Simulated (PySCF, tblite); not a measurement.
# C4H8BFS3: geometry, infrared bands and NMR shifts

Aim: predict the infrared bands and NMR shifts of C4H8BFS3 (`CS[C@@H]1CS[C@H](BF)S1`).

The runs use tblite 0.8.0 and PySCF 2.14.0, with density-fitted response routines of our own; the level of theory stands in each step. All values are computed, except where a source is named. Atoms count from 0, in the outputs and in this text.

## (1) The starting structure

17 atoms, charge 0, multiplicity 1; geometry from: force field or distance geometry start.

Bonds of the start (Å): C0–S1 1.81, S1–C2 1.83, C2–C3 1.51, C3–S4 1.82, S4–C5 1.82, C5–B6 1.59, B6–F7 1.45, C5–S8 1.81, S8–C2 1.80, C0–H9 1.11, C0–H10 1.10, C0–H11 1.12, C2–H12 1.11, C3–H13 1.12, C3–H14 1.10, C5–H15 1.10, B6–H16 1.19.

## (2) Optimising the geometry with GFN2-xTB

Job settings and geometry (Å):

```
{"job": {"kind": "relax", "xc": "GFN2-xTB", "basis": "xTB"}, "charge": 0, "multiplicity": 1}
C     -2.974900     0.695900     0.621700
S     -2.257600    -0.936000     0.297800
C     -0.650300    -0.311800    -0.323100
C      0.077300    -1.397200    -1.079500
S      1.802900    -0.902400    -1.347700
C      1.802700     0.403300    -0.082300
B      3.160400     0.335000     0.743300
F      4.069500     1.463700     0.764000
S      0.403500     0.203200     1.048600
H     -3.066200     1.269500    -0.320900
H     -2.370000     1.261300     1.350400
H     -4.004700     0.561700     1.045300
H     -0.834900     0.551500    -1.002800
H      0.089000    -2.340600    -0.473200
H     -0.418200    -1.598200    -2.043100
H      1.731600     1.394100    -0.566300
H      3.432600    -0.641200     1.357900
```

Run with:

```bash
> OMP_NUM_THREADS=1 python probes_run.py task.json out
```

One launch serves the whole session: the jobs run in the order shown.

The log of the run:

```text
step      E/eV     max force
  0    -771.62025    3.618
  1    -771.94597    2.001
  2    -772.01206    2.201
  3    -772.05096    0.277
  4    -772.05899    0.256
  5    -772.06846    0.253
  6    -772.07196    0.209
  7    -772.07511    0.122
  8    -772.07605    0.080
  9    -772.07667    0.064
 10    -772.07707    0.050
 11    -772.07749    0.057
 12    -772.07789    0.069
 13    -772.07832    0.061
 14    -772.07873    0.048
 15    -772.07915    0.054
 16    -772.07968    0.064
 17    -772.08032    0.078
 18    -772.08096    0.057
 19    -772.08147    0.051
 20    -772.08187    0.050
 21    -772.08230    0.060
 22    -772.08277    0.068
 23    -772.08322    0.056
 24    -772.08354    0.056
 25    -772.08379    0.041
 26    -772.08403    0.049
 27    -772.08427    0.044
 28    -772.08445    0.036
 29    -772.08457    0.025
 30    -772.08466    0.027
 31    -772.08477    0.030
 32    -772.08492    0.033
 33    -772.08512    0.040
 34    -772.08537    0.037
 35    -772.08565    0.044
 36    -772.08601    0.053
 37    -772.08645    0.076
 38    -772.08694    0.074
 39    -772.08744    0.060
 40    -772.08798    0.064
 41    -772.08870    0.079
 42    -772.08967    0.122
 43    -772.09072    0.119
 44    -772.09157    0.070
 45    -772.09218    0.083
 46    -772.09209    0.178
 47    -772.09308    0.076
 48    -772.09354    0.047
 49    -772.09476    0.073
 50    -772.09527    0.099
 51    -772.09596    0.096
 52    -772.09682    0.065
 53    -772.09744    0.070
 54    -772.09787    0.051
 55    -772.09814    0.044
 56    -772.09830    0.048
 57    -772.09844    0.031
 58    -772.09865    0.032
 59    -772.09884    0.041
 60    -772.09915    0.042
 61    -772.09940    0.035
 62    -772.09963    0.035
 63    -772.09991    0.043
 64    -772.10028    0.046
 65    -772.10063    0.046
 66    -772.10092    0.045
 67    -772.10118    0.054
 68    -772.10140    0.072
 69    -772.10180    0.053
 70    -772.10231    0.047
 71    -772.10283    0.043
 72    -772.10338    0.051
 73    -772.10410    0.101
 74    -772.10486    0.084
 75    -772.10561    0.053
 76    -772.10593    0.046
 77    -772.10632    0.049
 78    -772.10676    0.066
 79    -772.10740    0.066
 80    -772.10826    0.072
 81    -772.10923    0.084
 82    -772.11057    0.103
 83    -772.11252    0.132
 84    -772.11018    0.273
 85    -772.11664    0.141
 86    -772.11895    0.152
 87    -772.12407    0.200
 88    -772.12711    0.150
 89    -772.12920    0.128
 90    -772.13082    0.284
 91    -772.13722    0.150
 92    -772.13957    0.123
 93    -772.14274    0.219
 94    -772.14597    0.075
 95    -772.14703    0.057
 96    -772.14814    0.054
 97    -772.14847    0.044
 98    -772.14904    0.039
 99    -772.14957    0.046
100    -772.14996    0.047
101    -772.15030    0.046
102    -772.15061    0.047
103    -772.15094    0.055
104    -772.15130    0.057
105    -772.15172    0.053
106    -772.15216    0.052
107    -772.15265    0.059
108    -772.15329    0.080
109    -772.15422    0.101
110    -772.15542    0.099
111    -772.15669    0.099
112    -772.15786    0.089
113    -772.15878    0.077
114    -772.15958    0.072
115    -772.16015    0.042
116    -772.16042    0.049
117    -772.16063    0.035
118    -772.16082    0.032
119    -772.16110    0.037
120    -772.16127    0.031
121    -772.16144    0.026
122    -772.16157    0.028
123    -772.16172    0.027
124    -772.16191    0.030
125    -772.16209    0.029
126    -772.16222    0.030
127    -772.16236    0.033
128    -772.16255    0.041
129    -772.16278    0.044
130    -772.16301    0.031
131    -772.16320    0.033
132    -772.16340    0.040
133    -772.16368    0.044
134    -772.16410    0.057
135    -772.16451    0.056
136    -772.16497    0.061
137    -772.16529    0.050
138    -772.16576    0.039
139    -772.16596    0.033
140    -772.16618    0.030
141    -772.16627    0.028
142    -772.16634    0.030
143    -772.16640    0.026
144    -772.16646    0.022
145    -772.16655    0.020
146    -772.16664    0.021
147    -772.16672    0.020
148    -772.16679    0.015
149    -772.16684    0.015
150    -772.16688    0.014
151    -772.16691    0.012
152    -772.16694    0.013
153    -772.16697    0.013
154    -772.16700    0.011
155    -772.16703    0.012
156    -772.16706    0.012
157    -772.16709    0.012
158    -772.16711    0.010
159    -772.16713    0.009
```

Relaxation path: (not every step is listed)

| step | energy from step 0 (eV) | largest force (eV/Å) |
| --- | --- | --- |
| 0 | 0.0000 | 3.6182 |
| 1 | -0.3257 | 2.0011 |
| 2 | -0.3918 | 2.2009 |
| 3 | -0.4307 | 0.2770 |
| 4 | -0.4387 | 0.2559 |
| 5 | -0.4482 | 0.2534 |
| 6 | -0.4517 | 0.2087 |
| 7 | -0.4549 | 0.1219 |
| 8 | -0.4558 | 0.0802 |
| 22 | -0.4625 | 0.0676 |
| 36 | -0.4658 | 0.0529 |
| 50 | -0.4750 | 0.0991 |
| 64 | -0.4800 | 0.0463 |
| 78 | -0.4865 | 0.0656 |
| 92 | -0.5193 | 0.1231 |
| 106 | -0.5319 | 0.0519 |
| 120 | -0.5410 | 0.0313 |
| 134 | -0.5438 | 0.0571 |
| 148 | -0.5465 | 0.0148 |
| 154 | -0.5467 | 0.0112 |
| 155 | -0.5468 | 0.0121 |
| 156 | -0.5468 | 0.0123 |
| 157 | -0.5468 | 0.0120 |
| 158 | -0.5469 | 0.0103 |
| 159 | -0.5469 | 0.0094 |

Distances of close pairs at the start and the end, largest changes first:

| bond | before (Å) | after (Å) | change (Å) |
| --- | --- | --- | --- |
| B6–F7 | 1.449 | 1.324 | -0.125 |
| C2–S8 | 1.805 | 1.851 | +0.046 |
| C0–H11 | 1.122 | 1.084 | -0.037 |
| C3–H13 | 1.121 | 1.090 | -0.032 |
| S4–C5 | 1.818 | 1.845 | +0.027 |
| C5–B6 | 1.590 | 1.568 | -0.023 |
| C2–H12 | 1.114 | 1.092 | -0.022 |
| C0–H9 | 1.107 | 1.086 | -0.021 |

The final coordinates are the input of the step that follows.

## (3) Vibrational analysis with GFN2-xTB

Job settings and geometry (Å):

```
{"job": {"kind": "ir", "xc": "GFN2-xTB", "basis": "xTB"}, "charge": 0, "multiplicity": 1}
C     -3.126043     0.492481     0.655539
S     -2.003752    -0.921243     0.492440
C     -0.651742    -0.096142    -0.399062
C      0.345541    -1.131536    -0.860510
S      1.827925    -0.259609    -1.456463
C      1.901357     0.889485    -0.015020
B      2.920443    -0.140722     0.583814
F      4.211749     0.094485     0.410078
S      0.229523     1.142501     0.656694
H     -3.448093     0.818240    -0.329436
H     -2.611829     1.290667     1.182599
H     -3.976665     0.145895     1.232096
H     -1.085440     0.454595    -1.236321
H      0.617153    -1.796445    -0.041060
H     -0.043978    -1.715394    -1.693331
H      2.277991     1.848792    -0.364341
H      2.608861    -1.104019     1.172376
```

The log of the run:

```text
mode    cm-1     km/mol
  1      22.8      1.14
  2      52.8      5.81
  3      69.9      9.51
  4     139.1      4.06
  5     151.4      1.83
  6     183.5     17.49
  7     188.0      3.86
  8     231.9     35.07
  9     248.6      5.41
 10     281.4     10.69
 11     328.5     10.27
 12     391.8      2.27
 13     419.0      0.42
 14     616.4      2.84
 15     676.3      0.14
 16     717.2      1.98
 17     725.4     79.84
 18     736.0      8.76
 19     741.9     38.39
 20     765.5      6.27
 21     885.2      6.04
 22     949.4      1.23
 23     952.4      7.75
 24     987.3      7.04
 25    1025.4     20.78
 26    1041.2     14.22
 27    1047.9      7.18
 28    1095.2      3.04
 29    1122.4     61.69
 30    1147.8     51.05
 31    1180.3      3.08
 32    1244.3      4.39
 33    1257.5    369.74
 34    1314.7      0.11
 35    1426.7      3.12
 36    1439.8      7.38
 37    1442.0      9.51
 38    2641.5     70.83
 39    2934.9      4.18
 40    2995.9      1.42
 41    2997.5      5.60
 42    3009.2      0.91
 43    3025.5      3.98
 44    3036.4      6.87
 45    3068.4      1.53
```

Which atoms move in the most intense modes:

| cm⁻¹ | km/mol | atoms |
| --- | --- | --- |
| 232 | 35.1 | B6 43 %, F7 20 %, H16 10 % |
| 725 | 79.8 | H16 59 %, B6 20 %, C5 12 % |
| 742 | 38.4 | C5 46 %, H16 14 %, S8 10 % |
| 1025 | 20.8 | H15 56 %, H16 17 %, B6 11 % |
| 1122 | 61.7 | H15 73 % |
| 1148 | 51.0 | H12 86 % |
| 1258 | 369.7 | B6 59 %, F7 16 %, C5 10 % |
| 2642 | 70.8 | H16 92 % |

## (4) Nuclear shieldings: PBE0/pcSseg-1

Settings changed since step 3:

```diff
@@ -1,2 +1,2 @@
-{"job": {"kind": "ir", "xc": "GFN2-xTB", "basis": "xTB"}, "charge": 0, "multiplicity": 1}
+{"job": {"kind": "nmr", "xc": "PBE0", "basis": "pcSseg-1"}, "charge": 0, "multiplicity": 1}
 C     -3.126043     0.492481     0.655539
```

With the program's defaults for keys left out, this is: GIAO PBE0/pcSseg-1 NMR shielding, non-relativistic, gas phase.

The log of the run:

```text
coarse grid: 16352 points
cycle   1  E = -1475.6219768330  dE =  1.118e+00  |g| = 4.916e-01  |ddm| = 3.993e+00
cycle   2  E = -1475.5838323499  dE =  3.814e-02  |g| = 7.213e-01  |ddm| = 1.023e+00
cycle   3  E = -1475.6688604935  dE = -8.503e-02  |g| = 5.837e-02  |ddm| = 6.065e-01
cycle   4  E = -1475.6694664069  dE = -6.059e-04  |g| = 2.687e-02  |ddm| = 8.409e-02
cycle   5  E = -1475.6696308888  dE = -1.645e-04  |g| = 9.022e-03  |ddm| = 3.937e-02
cycle   6  E = -1475.6696508299  dE = -1.994e-05  |g| = 2.692e-03  |ddm| = 1.313e-02
cycle   7  E = -1475.6696523139  dE = -1.484e-06  |g| = 7.986e-04  |ddm| = 3.384e-03
final grid: 145864 points
cycle   8  E = -1475.7342826429  dE = -4.616e-05  |g| = 1.151e-02  |ddm| = 3.568e-02
cycle   9  E = -1475.7342538762  dE =  2.877e-05  |g| = 1.574e-02  |ddm| = 2.439e-02
cycle  10  E = -1475.7343141749  dE = -6.030e-05  |g| = 1.329e-03  |ddm| = 1.547e-02
cycle  11  E = -1475.7343146134  dE = -4.385e-07  |g| = 3.048e-04  |ddm| = 1.749e-03
cycle  12  E = -1475.7343146345  dE = -2.103e-08  |g| = 9.793e-05  |ddm| = 3.251e-04
cycle  13  E = -1475.7343146363  dE = -1.852e-09  |g| = 3.244e-05  |ddm| = 1.116e-04
cycle  14  E = -1475.7343146366  dE = -2.378e-10  |g| = 9.399e-06  |ddm| = 4.788e-05
converged SCF energy = -1475.7343146366

GIAO shielding tensors (ppm)
atom      isotropic    diamagn.    paramagn.     s11        s22        s33       span
  0 C      163.073     251.332     -88.259    146.571    158.783    183.864     37.293
  1 S      488.350    1056.551    -568.201    322.444    411.445    731.159    408.715
  2 C      113.275     252.652    -139.378     60.400    129.252    150.173     89.772
  3 C      140.140     249.174    -109.034     98.955    153.291    168.174     69.219
  4 S      517.233    1055.825    -538.593    185.797    476.307    889.594    703.797
  5 C      138.814     257.115    -118.301     91.257    157.983    167.202     75.945
  6 B       76.641     193.320    -116.680     64.290     74.035     91.596     27.306
  7 F      277.888     458.442    -180.553    120.373    258.085    455.207    334.833
  8 S      390.613    1056.707    -666.094    169.648    320.998    681.192    511.544
  9 H       29.299      29.562      -0.263     24.369     26.919     36.609     12.240
 10 H       29.249      30.668      -1.419     22.894     29.761     35.092     12.198
 11 H       29.620      28.019       1.601     24.458     25.956     38.447     13.989
 12 H       26.765      32.788      -6.023     22.311     26.516     31.467      9.156
 13 H       28.963      29.886      -0.923     22.574     29.565     34.750     12.176
 14 H       28.881      29.581      -0.700     22.266     27.842     36.536     14.270
 15 H       27.882      31.149      -3.268     21.431     25.943     36.271     14.840
 16 H       27.627      29.006      -1.378     24.024     27.550     31.308      7.284
```

It took 57 s on 1 thread of Arm Neoverse V1, shared host; peak memory 0.92 GiB.

Shifts follow as δ = σ(reference) − σ, with reference shieldings (ppm) from runs at the same level and on the same kind of geometry: 1H TMS 31.72, 13C TMS 186.9, 19F CFCl3 170.9, 11B BF3·OEt2 100.1, 33S CS2 504. The references are single molecules in the gas phase, so shifts against H2O, NH3, PH3, H3PO4 or CFCl3 are not on the usual liquid scales and can be off by tens of ppm. Atoms listed in one row are averaged.

| atoms | environment | σ (ppm) | δ (ppm) | δ scaled to CDCl3 |
| --- | --- | --- | --- | --- |
| C2 | sp3 CH bonded to 2 S | 113.3 | 73.7 | 61.1 |
| C5 | sp3 CH bonded to B and 2 S | 138.8 | 48.1 | 36.2 |
| C3 | sp3 CH2 bonded to S | 140.1 | 46.8 | 39.3 |
| C0 | methyl carbon bonded to S | 163.1 | 23.9 | 17.0 |
| H12 | hydrogen on an sp3 CH bonded to 2 S | 26.76 | 4.95 | 4.77 |
| H16 | hydrogen on a boron bonded to C, F | 27.63 | 4.09 | – |
| H15 | hydrogen on an sp3 CH bonded to B and 2 S | 27.88 | 3.84 | 3.72 |
| H14 | hydrogen on an sp3 CH2 bonded to S | 28.88 | 2.84 | 2.78 |
| H13 | hydrogen on an sp3 CH2 bonded to S | 28.96 | 2.75 | 2.70 |
| H9, H10, H11 | hydrogen on a methyl carbon bonded to S | 29.39 | 2.33 | 2.30 |
| S8 | sulfide sulfur | 391 | 113 | – |
| S1 | sulfide sulfur | 488 | 15 | – |
| S4 | sulfide sulfur | 517 | -14 | – |
| B6 | boron bonded to C, F, H | 76.6 | 23.4 | – |
| F7 | fluorine bonded to B | 277.9 | -106.9 | – |

The scaled column applies a straight-line fit of computed shieldings to shifts measured in CDCl3, with any fitted terms for Cl, Br or S neighbours, and one for carbons that bear F (root-mean-square error 0.16 ppm for H, 1.9 ppm for C).

Charges from the same density, by scheme (e):

| atoms | Mulliken | IAO | Hirshfeld | ESP fit |
| --- | --- | --- | --- | --- |
| C0 | -0.38 | -0.50 | -0.12 | -0.50 |
| S1 | 0.03 | 0.10 | 0.00 | -0.02 |
| C2 | -0.48 | -0.27 | -0.04 | -0.55 |
| C3 | -0.24 | -0.34 | -0.07 | -0.41 |
| S4 | 0.04 | 0.22 | 0.09 | -0.08 |
| C5 | -0.56 | -0.43 | -0.11 | 0.10 |
| B6 | 0.56 | 0.31 | 0.14 | 0.36 |
| F7 | -0.29 | -0.32 | -0.14 | -0.27 |
| S8 | 0.12 | 0.07 | -0.01 | -0.16 |

Mayer bond orders: C0–S1 0.99, S1–C2 1.00, C2–C3 0.96, C3–S4 0.98, S4–C5 0.92, C5–B6 0.84, B6–F7 1.11, C5–S8 0.97, S8–C2 0.95.

Ring of atoms C2, C3, S4, C5, S8: NICS(0) -11.1, NICS(1) -5.3, NICS(1)zz -3.7 ppm (means of both faces).

Orbitals, density, ELF and potential are computed afterwards from the orbital file.

Frontier orbitals at PBE0/pcSseg-1, with the share of their density that lies nearest to each atom:

| orbital | energy (eV) | lies on |
| --- | --- | --- |
| HOMO | -6.62 | S8 58 %; S1 16 % |
| LUMO | -0.71 | S4 34 %; S8 18 %; C5 11 % |

ELF in a plane through or near 5 of the atoms.

Values, 10 rows by 14 columns:
```
0.00 0.00 0.00 0.00 0.00 0.00 0.00 0.00 0.00 0.00 0.00 0.00 0.00 0.00
0.00 0.00 0.00 0.00 0.00 0.00 0.00 0.00 0.00 0.00 0.00 0.00 0.00 0.00
0.00 0.00 0.00 0.00 0.01 0.01 0.17 0.51 0.10 0.01 0.04 0.00 0.00 0.00
0.00 0.00 0.31 0.23 0.30 0.20 0.73 0.91 0.25 0.90 0.95 0.05 0.00 0.00
0.00 0.04 0.84 0.82 0.12 0.64 0.68 0.82 0.05 0.45 0.54 0.96 0.21 0.00
0.00 0.01 0.53 0.33 0.47 0.10 0.03 0.29 0.75 0.43 0.60 0.95 0.19 0.00
0.00 0.00 0.00 0.02 0.08 0.05 0.99 0.23 0.59 0.45 0.45 0.01 0.00 0.00
0.00 0.00 0.00 0.00 0.01 0.03 0.77 0.11 0.24 0.88 0.52 0.00 0.00 0.00
0.00 0.00 0.00 0.00 0.00 0.00 0.02 0.01 0.00 0.03 0.00 0.00 0.00 0.00
0.00 0.00 0.00 0.00 0.00 0.00 0.00 0.00 0.00 0.00 0.00 0.00 0.00 0.00
```
The map spans 13.5 Å across and 9.8 Å up, centred on the molecule. Atoms in the plane (x, y in Å): S1 (2.0, -0.8), B6 (-2.9, 0.4), F7 (-4.2, 0.7), H11 (4.1, 0.3), H13 (-0.7, -1.5).

On the surface of density 0.002 e/bohr³ the electrostatic potential runs from -1.02 V near F7 to 1.24 V near H14.

## (5) Results

```
                                                              quantity                                   value
                             strongest single infrared mode (GFN2-xTB)                   1258 cm⁻¹, 370 km/mol
                                          zero-point energy (GFN2-xTB)                           72.8 kcal/mol
                                13C shifts against TMS (PBE0/pcSseg-1)              73.7, 48.1, 46.8, 23.9 ppm
1H shifts against TMS (PBE0/pcSseg-1, means over atoms taken as alike)  4.95, 4.09, 3.84, 2.84, 2.75, 2.33 ppm
                                33S shifts against CS2 (PBE0/pcSseg-1)                        113, 15, -14 ppm
                           11B shifts against BF3·OEt2 (PBE0/pcSseg-1)                                23.4 ppm
                              19F shifts against CFCl3 (PBE0/pcSseg-1)                              -106.9 ppm
                                 surface potential, least and greatest                      -1.02 V and 1.24 V
```

**Reading.** The optimisation took 159 steps and gained 0.547 eV; among the close pairs (by a distance rule), B6–F7 changed most, from 1.449 to 1.324 Å. All 45 modes are real, so the xTB geometry is a minimum. The strongest single mode, at 1258 cm⁻¹, moves mainly B6. GFN2-xTB is a fitted tight-binding method: band positions and strengths are rough. Its intensities can rank the bands wrongly. At PBE0/pcSseg-1: The widest tensor belongs to S4: span 704 ppm, with a paramagnetic part of -539 ppm. At PBE0/pcSseg-1, counted by nearest atom on the grid, the HOMO lies on S8 58 %; S1 16 %, the LUMO on S4 34 %; S8 18 %.
